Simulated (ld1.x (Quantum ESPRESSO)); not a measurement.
# A PAW potential for Lu, from input to tests

Do these settings give a usable potential? It is generated, then checked for transferability, scattering, ghosts and hardness.

The numbers are computed with ld1.x (Quantum ESPRESSO) 7.5 (LDA (PW92), scalar-relativistic, spin-unpolarised reference atom).

15 further runs of the same task are left out: 5 that didn't finish, 10 set aside as unsound or not needed.

### 1 The atom and the settings

The settings as typed:

```json
{
 "element": "lutetium (Lu, Z = 71)",
 "type": "PAW",
 "frozen core": "[Kr] 4d10",
 "valence charge": "25",
 "reference configuration": "4f14 5s2 5p6 5d1 6s2 6p0",
 "partial waves": "5s (bound): rcut 2.15, rcutus 2.35 bohr; 6s (bound): rcut 2.15, rcutus 2.35 bohr; 5p (bound): rcut 1.85, rcutus 2.20 bohr; 6p (bound, empty): rcut 1.85, rcutus 2.20 bohr; 5d (bound): rcut 2.90, rcutus 3.35 bohr; 5d channel at 0.25 Ry: rcut 2.90, rcutus 3.35 bohr; 4f (bound): rcut 0.75, rcutus 1.00 bohr; 4f channel at 0.85 Ry: rcut 0.75, rcutus 1.00 bohr",
 "local potential": "all-electron potential smoothed inside 1.10 bohr (lloc = -1)",
 "core correction": "a·sin(br)/r model core inside 0.55 bohr",
 "augmentation charge": "BESSEL, radius 0.60 bohr"
}
```

The nodes and maxima of the atom's own shells, from an earlier all-electron run, set the scale for the radii.

All-electron outer shells of the reference configuration (LDA (PW92), scalar-relativistic, ld1.x):

```tsv
shell	level (eV)	outermost node (bohr)	outermost maximum (bohr)
4p	-357.47	0.25	0.47
4d	-191.71	0.23	0.48
5s	-61.20	0.57	1.04
5p	-31.79	0.61	1.19
4f	-9.81	–	0.47
6s	-4.80	1.41	3.00
5d	-1.92	0.68	1.84
6p	-1.40	1.73	4.32
```

### 2 The generation run

File Lu.in:

```
 &input
   title='Lu', zed=71., rel=1, dft='PW', iswitch=3,
   config='[Xe] 4f14 5d1 6s2 6p0',
   nld=4, rlderiv=3.65, eminld=-6.0, emaxld=5.0, deld=0.02
 /
 &inputp
   pseudotype=3, lpaw=.true., tm=.true., lloc=-1, rcloc=1.10,
   nlcc=.true., rcore=0.55,
   which_augfun='BESSEL', rmatch_augfun=0.60,
   file_pseudopw='Lu.UPF', file_wfcaegen='ae.wfc', file_wfcncgen='nc.wfc', file_beta='beta', file_chi='chi', file_wfcusgen='us.wfc'
 /
8
5S  1  0   2.00   0.00  2.15  2.35  0.0
6S  2  0   2.00   0.00  2.15  2.35  0.0
5P  2  1   6.00   0.00  1.85  2.20  0.0
6P  3  1   0.00   0.00  1.85  2.20  0.0
5D  3  2   1.00   0.00  2.90  3.35  0.0
5D  3  2   0.00   0.25  2.90  3.35  0.0
4F  4  3  14.00   0.00  0.75  1.00  0.0
4F  4  3   0.00   0.85  0.75  1.00  0.0
 &test
   configts(1)='4f14 5s2 5p6 5d1 6s2 6p0'
 /
```

Command:

```
ld1.x < Lu.in > Lu.out
```

The output, Lu.out (without the banner and most projector matrices):

```text
     Program LD1 v.7.5
     --------------------------- All-electron run ----------------------------

     Lu
     scalar relativistic calculation

     atomic number is 71.00
     dft =PW   lsd =0 sic =0 latt =0  beta=0.20 tr2=1.0E-14
     Exchange-correlation= PW
                           (   1   4   0   0   0   0   0)
     mesh =1271 r(mesh) = 100.71756 a.u. xmin = -7.00 dx = 0.01250
     1 Ry =  13.60569312 eV, c = 137.03599908

     n l     nl                  e(Ry)          e(Ha)          e(eV)
     1 0     1S 1( 2.00)     -4644.4873     -2322.2436    -63191.4687
     2 0     2S 1( 2.00)      -790.6845      -395.3422    -10757.8102
     2 1     2P 1( 6.00)      -695.8500      -347.9250     -9467.5219
     3 0     3S 1( 2.00)      -179.1449       -89.5725     -2437.3908
     3 1     3P 1( 6.00)      -150.6913       -75.3456     -2050.2594
     4 0     4S 1( 2.00)       -35.6144       -17.8072      -484.5588
     4 1     4P 1( 6.00)       -26.2734       -13.1367      -357.4681
     3 2     3D 1(10.00)      -116.4754       -58.2377     -1584.7283
     5 0     5S 1( 2.00)        -4.4978        -2.2489       -61.1963
     5 1     5P 1( 6.00)        -2.3363        -1.1681       -31.7869
     4 2     4D 1(10.00)       -14.0904        -7.0452      -191.7100
     4 3     4F 1(14.00)        -0.7211        -0.3605        -9.8104
     5 2     5D 1( 1.00)        -0.1409        -0.0704        -1.9166
     6 0     6S 1( 2.00)        -0.3529        -0.1765        -4.8015
     6 1     6P 1( 0.00)        -0.1026        -0.0513        -1.3965

     final scf error:  9.6E-15 reached in  31 iterations

     Etot =  -29109.043066 Ry,  -14554.521533 Ha, -396048.707067 eV

     Ekin =   31803.574446 Ry,   15901.787223 Ha,  432709.674124 eV
     Encl =  -71753.309683 Ry,  -35876.654841 Ha, -976253.512104 eV
     Eh   =   11423.339222 Ry,    5711.669611 Ha,  155422.447898 eV
     Exc  =    -582.647052 Ry,    -291.323526 Ha,   -7927.316985 eV

     normalization and overlap integrals

     s(1S/1S) =  1.000000  <r> =   0.0193  <r2> =    0.0005  r(max) =   0.0121
     s(2S/2S) =  1.000000  <r> =   0.0819  <r2> =    0.0079  r(max) =   0.0698
     s(2P/2P) =  1.000000  <r> =   0.0729  <r2> =    0.0065  r(max) =   0.0564
     s(3S/3S) =  1.000000  <r> =   0.2128  <r2> =    0.0518  r(max) =   0.1969
     s(3P/3P) =  1.000000  <r> =   0.2125  <r2> =    0.0523  r(max) =   0.1944
     s(4S/4S) =  1.000000  <r> =   0.4782  <r2> =    0.2583  r(max) =   0.4437
     s(4P/4P) =  1.000000  <r> =   0.5081  <r2> =    0.2939  r(max) =   0.4664
     s(3D/3D) =  1.000000  <r> =   0.1925  <r2> =    0.0435  r(max) =   0.1572
     s(5S/5S) =  1.000000  <r> =   1.1707  <r2> =    1.5448  r(max) =   1.0380
     s(5P/5P) =  1.000000  <r> =   1.3958  <r2> =    2.2232  r(max) =   1.1910
     s(4D/4D) =  1.000000  <r> =   0.5478  <r2> =    0.3485  r(max) =   0.4782
     s(4F/4F) =  1.000000  <r> =   0.7246  <r2> =    0.7014  r(max) =   0.4664
     s(5D/5D) =  1.000000  <r> =   2.8775  <r2> =   10.5838  r(max) =   1.8447
     s(6S/6S) =  1.000000  <r> =   3.6100  <r2> =   14.8806  r(max) =   3.0036
     s(6P/6P) =  1.000000  <r> =   5.2989  <r2> =   32.5920  r(max) =   4.3160

     ------------------------ End of All-electron run ------------------------

     --------------------- Generating PAW atomic setup --------------------

      Generating local potential from pseudized AE potential:
      Matching radius rcloc =   1.1000

      Local pseudo, rcloc= 1.091 Estimated cut-off energy=    20.91 Ry

      Computing core charge for nlcc:

       r > 0.56 : true rho core
       r < 0.56 : rho core = a sin(br)/r    a= 105.60  b=   4.37

      Integrated core pseudo-charge :  21.05
      Wfc-us  5S rcutus= 2.369  Estimated cut-off energy=    10.36 Ry
      Wfc-us  6S rcutus= 2.369  Estimated cut-off energy=    21.15 Ry
      Wfc-us  5P rcutus= 2.197  Estimated cut-off energy=    17.61 Ry
      Wfc-us  6P rcutus= 2.197  Estimated cut-off energy=    32.51 Ry
      Wfc-us  5D rcutus= 3.361  Estimated cut-off energy=    10.19 Ry
      Wfc-us  5D rcutus= 3.361  Estimated cut-off energy=    15.02 Ry
      Wfc-us  4F rcutus= 1.012  Estimated cut-off energy=   154.54 Ry
      Wfc-us  4F rcutus= 1.012  Estimated cut-off energy=   176.20 Ry

     Required augmentation: BESSEL   radius:    0.600000
     Suggested rho cutoff for augmentation: 420.40 Ry

     Estimated PAW energy =-1062.356566 Ryd

     The PAW screened D coefficients
     5.80184     9.51777     0.00000     0.00000     0.00000     0.00000
     0.00000     0.00000
     9.51777    10.18605     0.00000     0.00000     0.00000     0.00000
     0.00000     0.00000
     0.00000     0.00000     1.89819     1.62942     0.00000     0.00000
     0.00000     0.00000
     0.00000     0.00000     1.62942     0.84158     0.00000     0.00000
     0.00000     0.00000
     0.00000     0.00000     0.00000     0.00000    -0.07668     0.00172
     0.00000     0.00000
     0.00000     0.00000     0.00000     0.00000     0.00172     0.03200
     0.00000     0.00000
     0.00000     0.00000     0.00000     0.00000     0.00000     0.00000
    -4.55830    -2.40248
     0.00000     0.00000     0.00000     0.00000     0.00000     0.00000
    -2.40248    -1.24176

     The PAW descreened D coefficients (US)
    18.81882   -15.89619     0.00000     0.00000     0.00000     0.00000
     0.00000     0.00000
   -15.89619   -18.51279     0.00000     0.00000     0.00000     0.00000
     0.00000     0.00000
     0.00000     0.00000    10.34351    -5.38606     0.00000     0.00000
     0.00000     0.00000
     0.00000     0.00000    -5.38606    -4.24027     0.00000     0.00000
     0.00000     0.00000
     0.00000     0.00000     0.00000     0.00000    18.99450    12.49147
     0.00000     0.00000
     0.00000     0.00000     0.00000     0.00000    12.49147     8.21879
     0.00000     0.00000
     0.00000     0.00000     0.00000     0.00000     0.00000     0.00000
    21.75130    13.39585
     0.00000     0.00000     0.00000     0.00000     0.00000     0.00000
    13.39585     8.30167

     ------------------- End of pseudopotential generation -------------------

     [... the all-electron block is printed once more ...]


     Computing logarithmic derivative in   3.64585
     Computing logarithmic derivative in   3.64585
     Computing the partial wave expansion
     R is outside the sphere for l=    0 j= 0.00
     R is outside the sphere for l=    0 j= 0.00
     R is outside the sphere for l=    1 j= 0.00
     R is outside the sphere for l=    1 j= 0.00
     R is outside the sphere for l=    2 j= 0.00
     R is outside the sphere for l=    2 j= 0.00
     R is outside the sphere for l=    3 j= 0.00
     R is outside the sphere for l=    3 j= 0.00

     ---------------------- Testing the pseudopotential ----------------------

     Lu
     scalar relativistic calculation

     atomic number is 71.00   valence charge is 25.00
     dft = SLA  PW   NOGX NOGC   lsd =0 sic =0 latt =0  beta=0.20 tr2=1.0E-14
     mesh =1271 r(mesh) = 100.71756 xmin = -7.00 dx = 0.01250

     n l     nl             e AE (Ry)        e PS (Ry)    De AE-PS (Ry)
     4 3     4F   1(14.00)       -0.72105       -0.72099       -0.00006
     1 0     5S   1( 2.00)       -4.49785       -4.49781       -0.00004
     2 1     5P   1( 6.00)       -2.33630       -2.33627       -0.00003
     3 2     5D   1( 1.00)       -0.14087       -0.14085       -0.00002
     2 0     6S   1( 2.00)       -0.35291       -0.35291        0.00000
     3 1     6P   1( 0.00)       -0.10264       -0.10264        0.00000

     eps = 7.4E-16  iter = 15

     Etot =  -29109.043066 Ry,  -14554.521533 Ha, -396048.707067 eV
     Etotps = -1062.356530 Ry,    -531.178265 Ha,  -14454.096941 eV

     Ekin =     986.466648 Ry,     493.233324 Ha,   13421.562487 eV
     Encl =   -1995.737327 Ry,    -997.868664 Ha,  -27153.389630 eV
     Ehrt =     529.561378 Ry,     264.780689 Ha,    7205.049601 eV
     Ecxc =    -582.647229 Ry,    -291.323615 Ha,   -7927.319399 eV
     (Ecc =     -75.829146 Ry,     -37.914573 Ha,   -1031.708092 eV)

     ---------------------- End of pseudopotential test ----------------------
```

It took 2.6 s on 1 thread, shared host. This counts the later configuration tests of the new file too.

Partial waves on a coarse radial grid (AE all-electron, PS pseudo):

```csv
r (bohr),4f AE,4f PS,6s AE,6s PS
0.168,0.4259,0.0154,0.1119,0.3228
0.335,1.0642,0.1811,-0.1507,0.5936
0.503,1.1853,0.5573,-0.0675,0.7757
0.670,1.0535,0.8608,0.1470,0.8451
0.838,0.8690,0.8580,0.2624,0.8021
1.005,0.6998,0.6998,0.2580,0.6662
1.172,0.5594,0.5594,0.1760,0.4696
1.340,0.4467,0.4467,0.0564,0.2478
1.508,0.3579,0.3579,-0.0724,0.0351
1.675,0.2886,0.2886,-0.1935,-0.1448
1.842,0.2340,0.2340,-0.2997,-0.2843
2.010,0.1904,0.1904,-0.3884,-0.3862
2.178,0.1558,0.1558,-0.4587,-0.4589
2.345,0.1282,0.1282,-0.5116,-0.5116
2.512,0.1060,0.1060,-0.5494,-0.5494
2.680,0.0879,0.0879,-0.5742,-0.5742
2.848,0.0732,0.0732,-0.5878,-0.5878
3.015,0.0612,0.0612,-0.5922,-0.5922
3.182,0.0514,0.0514,-0.5890,-0.5890
3.350,0.0432,0.0432,-0.5797,-0.5797
3.518,0.0364,0.0364,-0.5655,-0.5655
3.685,0.0307,0.0307,-0.5478,-0.5478
3.852,0.0260,0.0260,-0.5272,-0.5272
4.020,0.0221,0.0221,-0.5046,-0.5046
4.188,0.0187,0.0187,-0.4806,-0.4806
4.355,0.0159,0.0159,-0.4559,-0.4559
```

### 3 Testing the new file in other configurations

File Lu.test.in:

```
 &input
   title='Lu', zed=71., rel=1, dft='PW', iswitch=2,
   config='[Xe] 4f14 5d1 6s2 6p0'
 /
 &test
   file_pseudo='Lu.UPF', nconf=10,
   configts(1)='4f14 5s2 5p6 5d1 6s2 6p0',
   configts(2)='4f14 5s2 5p6 5d1 6s1 6p0',
   configts(3)='4f14 5s2 5p6 5d1 6s0 6p0',
   configts(4)='4f14 5s2 5p6 5d0 6s0 6p0',
   configts(5)='4f14 5s2 5p6 5d1 6s0 6p1',
   configts(6)='4f14 5s2 5p6 5d2 6s1 6p0',
   configts(7)='4f14 5s2 5p5 5d1 6s2 6p0',
   configts(8)='4f14 5s2 5p6 5d1.5 6s1.5 6p0',
   configts(9)='4f14 5s2 5p6 5d1 6s2 6p0', lsdts(9)=1,
   configts(10)='4f14 5s2 5p6 5d1 6s1 6p0', lsdts(10)=1
 /
```

Command:

```
ld1.x < Lu.test.in > Lu.test.out
```

Lu.test.out, the pseudopotential blocks, each with the warnings that came before it:

```text
     ---------------------- Testing the pseudopotential ----------------------

     Lu
     scalar relativistic calculation

     atomic number is 71.00   valence charge is 25.00
     dft =SLA  PW   NOGX NOGC   lsd =0 sic =0 latt =0  beta=0.20 tr2=1.0E-14
     mesh =1271 r(mesh) = 100.71756 xmin = -7.00 dx = 0.01250

     n l     nl             e AE (Ry)        e PS (Ry)    De AE-PS (Ry)
     4 3     4F   1(14.00)       -0.72105       -0.72099       -0.00006
     1 0     5S   1( 2.00)       -4.49785       -4.49781       -0.00004
     2 1     5P   1( 6.00)       -2.33630       -2.33627       -0.00003
     3 2     5D   1( 1.00)       -0.14087       -0.14085       -0.00002
     2 0     6S   1( 2.00)       -0.35291       -0.35291        0.00000
     3 1     6P   1( 0.00)       -0.10264       -0.10264        0.00000

     eps = 1.4E-16  iter = 15

     Etot =  -29109.043066 Ry,  -14554.521533 Ha, -396048.707067 eV
     Etotps = -1062.356531 Ry,    -531.178266 Ha,  -14454.096953 eV

     Ekin =     986.466644 Ry,     493.233322 Ha,   13421.562436 eV
     Encl =   -1995.737325 Ry,    -997.868662 Ha,  -27153.389592 eV
     Ehrt =     529.561378 Ry,     264.780689 Ha,    7205.049601 eV
     Ecxc =    -582.647229 Ry,    -291.323615 Ha,   -7927.319398 eV
     (Ecc =     -75.829146 Ry,     -37.914573 Ha,   -1031.708092 eV)

     ---------------------- End of pseudopotential test ----------------------

     ---------------------- Testing the pseudopotential ----------------------

     Lu
     [...]
     n l     nl             e AE (Ry)        e PS (Ry)    De AE-PS (Ry)
     4 3     4F   1(14.00)       -1.22207       -1.21312       -0.00895  !
     1 0     5S   1( 2.00)       -4.99956       -4.99667       -0.00289
     2 1     5P   1( 6.00)       -2.83723       -2.83468       -0.00254
     3 2     5D   1( 1.00)       -0.59892       -0.60338        0.00446
     2 0     6S   1( 1.00)       -0.77079       -0.77705        0.00625  !
     3 1     6P   1( 0.00)       -0.45312       -0.45436        0.00124

     eps = 2.4E-15  iter = 29

     Etot =  -29108.486371 Ry,  -14554.243185 Ha, -396041.132837 eV
     Etotps = -1061.797093 Ry,    -530.898547 Ha,  -14446.485408 eV
     dEtot_ae =       0.556696 Ry
     dEtot_ps =       0.559438 Ry,   Delta E=      -0.002743 Ry

     [...]
     ---------------------- End of pseudopotential test ----------------------

     ---------------------- Testing the pseudopotential ----------------------

     Lu
     [...]
     n l     nl             e AE (Ry)        e PS (Ry)    De AE-PS (Ry)
     4 3     4F   1(14.00)       -1.81144       -1.80706       -0.00438
     1 0     5S   1( 2.00)       -5.59036       -5.58666       -0.00369
     2 1     5P   1( 6.00)       -3.42453       -3.42410       -0.00043
     3 2     5D   1( 1.00)       -1.12725       -1.14174        0.01449  !
     2 0     6S   1( 0.00)       -1.22526       -1.19305       -0.03222  !
     3 1     6P   1( 0.00)       -0.83807       -0.84517        0.00709  !

     eps = 9.1E-15  iter = 31

     Etot =  -29107.489341 Ry,  -14553.744670 Ha, -396027.567548 eV
     Etotps = -1060.798840 Ry,    -530.399420 Ha,  -14432.903479 eV
     dEtot_ae =       1.553726 Ry
     dEtot_ps =       1.557692 Ry,   Delta E=      -0.003966 Ry

     [...]
     ---------------------- End of pseudopotential test ----------------------

     Warning: n=1, l=0 expected 0 nodes, found 1
     Warning: n=3, l=2 expected 0 nodes, found 1
     ---------------------- Testing the pseudopotential ----------------------

     Lu
     [...]
     n l     nl             e AE (Ry)        e PS (Ry)    De AE-PS (Ry)
     4 3     4F   1(14.00)       -2.68796       -2.64685       -0.04111  !
     1 0     5S   1( 2.00)       -6.46988       -6.43806       -0.03182  !
     2 1     5P   1( 6.00)       -4.28237       -4.26705       -0.01532  !
     3 2     5D   1( 0.00)       -1.86137       -1.76837       -0.09299  !
     2 0     6S   1( 0.00)       -1.80140       -1.77948       -0.02192  !
     3 1     6P   1( 0.00)       -1.32029       -1.35479        0.03449  !

     eps = 3.8E-15  iter = 29

     Etot =  -29106.003814 Ry,  -14553.001907 Ha, -396007.355928 eV
     Etotps = -1059.340981 Ry,    -529.670491 Ha,  -14413.068305 eV
     dEtot_ae =       3.039253 Ry
     dEtot_ps =       3.015550 Ry,   Delta E=       0.023703 Ry

     [...]
     ---------------------- End of pseudopotential test ----------------------

     ---------------------- Testing the pseudopotential ----------------------

     Lu
     [...]
     n l     nl             e AE (Ry)        e PS (Ry)    De AE-PS (Ry)
     4 3     4F   1(14.00)       -1.32897       -1.32373       -0.00524  !
     1 0     5S   1( 2.00)       -5.10761       -5.09917       -0.00845  !
     2 1     5P   1( 6.00)       -2.94330       -2.93790       -0.00541  !
     3 2     5D   1( 1.00)       -0.68129       -0.68535        0.00406
     2 0     6S   1( 0.00)       -0.83223       -0.81194       -0.02029  !
     3 1     6P   1( 1.00)       -0.50626       -0.50702        0.00076

     eps = 2.4E-16  iter = 30

     Etot =  -29108.165147 Ry,  -14554.082574 Ha, -396036.762365 eV
     Etotps = -1061.477819 Ry,    -530.738910 Ha,  -14442.141464 eV
     dEtot_ae =       0.877919 Ry
     dEtot_ps =       0.878712 Ry,   Delta E=      -0.000793 Ry

     [...]
     ---------------------- End of pseudopotential test ----------------------

     ---------------------- Testing the pseudopotential ----------------------

     Lu
     [...]
     n l     nl             e AE (Ry)        e PS (Ry)    De AE-PS (Ry)
     4 3     4F   1(14.00)       -0.64883       -0.63829       -0.01054  !
     1 0     5S   1( 2.00)       -4.42205       -4.40728       -0.01477  !
     2 1     5P   1( 6.00)       -2.26621       -2.24673       -0.01948  !
     3 2     5D   1( 2.00)       -0.10899       -0.11990        0.01090  !
     2 0     6S   1( 1.00)       -0.33674       -0.32928       -0.00746  !
     3 1     6P   1( 0.00)       -0.10093       -0.09318       -0.00774  !

     eps = 3.3E-15  iter = 36

     Etot =  -29108.822616 Ry,  -14554.411308 Ha, -396045.707685 eV
     Etotps = -1062.146281 Ry,    -531.073140 Ha,  -14451.236347 eV
     dEtot_ae =       0.220450 Ry
     dEtot_ps =       0.210251 Ry,   Delta E=       0.010200 Ry

     [...]
     ---------------------- End of pseudopotential test ----------------------
```

4 tests gave no usable energy difference (4f14 5s2 5p5 5d1 6s2 6p0; 4f14 5s2 5p6 5d1.5 6s1.5 6p0); the test run stopped with "negative rho".

Excitation and ionisation energies from 4f14 5s2 5p6 5d1 6s2 6p0, with the error of the potential. A star marks tests that logged a warning.

```csv
valence configuration,charge,ΔE all-electron (eV),error AE − PS (meV)
4f14 5s2 5p6 5d1 6s1 6p0,+1,7.574,-37
4f14 5s2 5p6 5d1 6s0 6p0,+2,21.140,-54
4f14 5s2 5p6 5d0 6s0 6p0 *,+3,41.351,+322
4f14 5s2 5p6 5d1 6s0 6p1,+1,11.945,-11
4f14 5s2 5p6 5d2 6s1 6p0,0,2.999,+139
```

### 4 Scattering by logarithmic derivatives

Taken from the files of the generation run. The phase is arctan(r·u′/u) with u = r·R, unwrapped, with energies in Ry. A pole is an energy at which the radial function vanishes at the test radius. The pseudo phase is shifted by a multiple of π to meet the all-electron one at the reference energy. Levels narrower than the energy grid can be missing from the poles. Left out: s, p, where the overlap operator is not positive , so their phases aren't trusted. The last column is the largest difference on the grid between −1 and +1 Ry.

| channel | radius (bohr) | reference (Ry) | poles AE | poles PS | window around the reference with phases within 0.05 rad (Ry) | largest difference near zero (rad) |
| --- | --- | --- | --- | --- | --- | --- |
| d | 3.65 | -0.14 | 0.14, 3.13 | -1.09, 0.14, 3.53 | -1.1 to 1.2 | 0.003 |
| f | 3.65 | -0.72 | -0.71, 2.21 | -0.71, 2.21 | the whole range | 0.000 |

Phases (rad) along the scan:

```csv
E (Ry),d AE,d PS,f AE,f PS
-6.00,1.458,4.600,1.463,1.463
-5.48,1.453,4.595,1.458,1.458
-4.96,1.447,4.588,1.453,1.453
-4.44,1.440,4.581,1.447,1.447
-3.92,1.431,4.572,1.440,1.440
-3.40,1.420,4.562,1.431,1.431
-2.88,1.407,4.548,1.421,1.421
-2.36,1.389,4.530,1.408,1.408
-1.84,1.363,4.503,1.391,1.391
-1.32,1.320,4.458,1.367,1.367
-0.80,1.225,1.228,1.322,1.322
-0.28,0.447,0.448,-1.863,-1.863
0.24,-1.649,-1.649,-1.990,-1.990
0.76,-1.916,-1.914,-2.475,-2.475
1.28,-2.770,-2.688,-4.162,-4.162
1.80,-4.307,-4.241,-4.594,-4.594
2.32,-4.575,-4.539,-4.737,-4.737
2.84,-4.675,-4.641,-4.852,-4.852
3.36,-4.738,-4.698,-5.084,-5.085
3.88,-4.797,-4.739,-6.787,-6.788
4.40,-4.878,-4.777,-7.616,-7.617
4.92,-5.070,-4.818,-7.757,-7.757
```

### 5 Cutoff and ghost test in a Bessel basis

This step uses the generator's waves and projectors in a separate script. Basis: spherical Bessel functions vanishing at 20 bohr, q² up to the cutoff; potential fixed at the reference.

No cutoffs are read. The overlap operator is not positive in s, p (lowest eigenvalue -0.355), so the test is not defined there. Ghost test: ghost state, bound below the all-electron valence or empty levels of the same l: d at -14.9 eV (s, p not tested).

### 6 What came out

| quantity | value |
| --- | --- |
| cutoffs | not determined |
| bound ghosts | d at -14.87 eV |
| largest test error (AE − PS) | +322 meV, for 4f14 5s2 5p6 5d0 6s0 6p0 (this test logged a warning) (4 tests unsolved) |
| largest phase difference near zero energy, channels read | 0.003 rad |
| lowest eigenvalue of the overlap (Bessel basis) | -0.355 (p) |

It has a bound ghost (d), a state that the atom doesn't have, and that rules the file out. The overlap operator is not positive definite in s, p, so a plane-wave run would break down once the basis is large enough. By total energies transferability is poor: the largest error is 322 meV on 41.4 eV, for 4f14 5s2 5p6 5d0 6s0 6p0. The test run broke off, so later configurations gave nothing; the verdict rests on few tests. No cutoffs are read. Near zero energy the phases of the channels with partial waves that could be evaluated agree within 0.003 rad. The pseudo curves have a pole with no partner nearby in the atom's: d at -1.09 Ry.
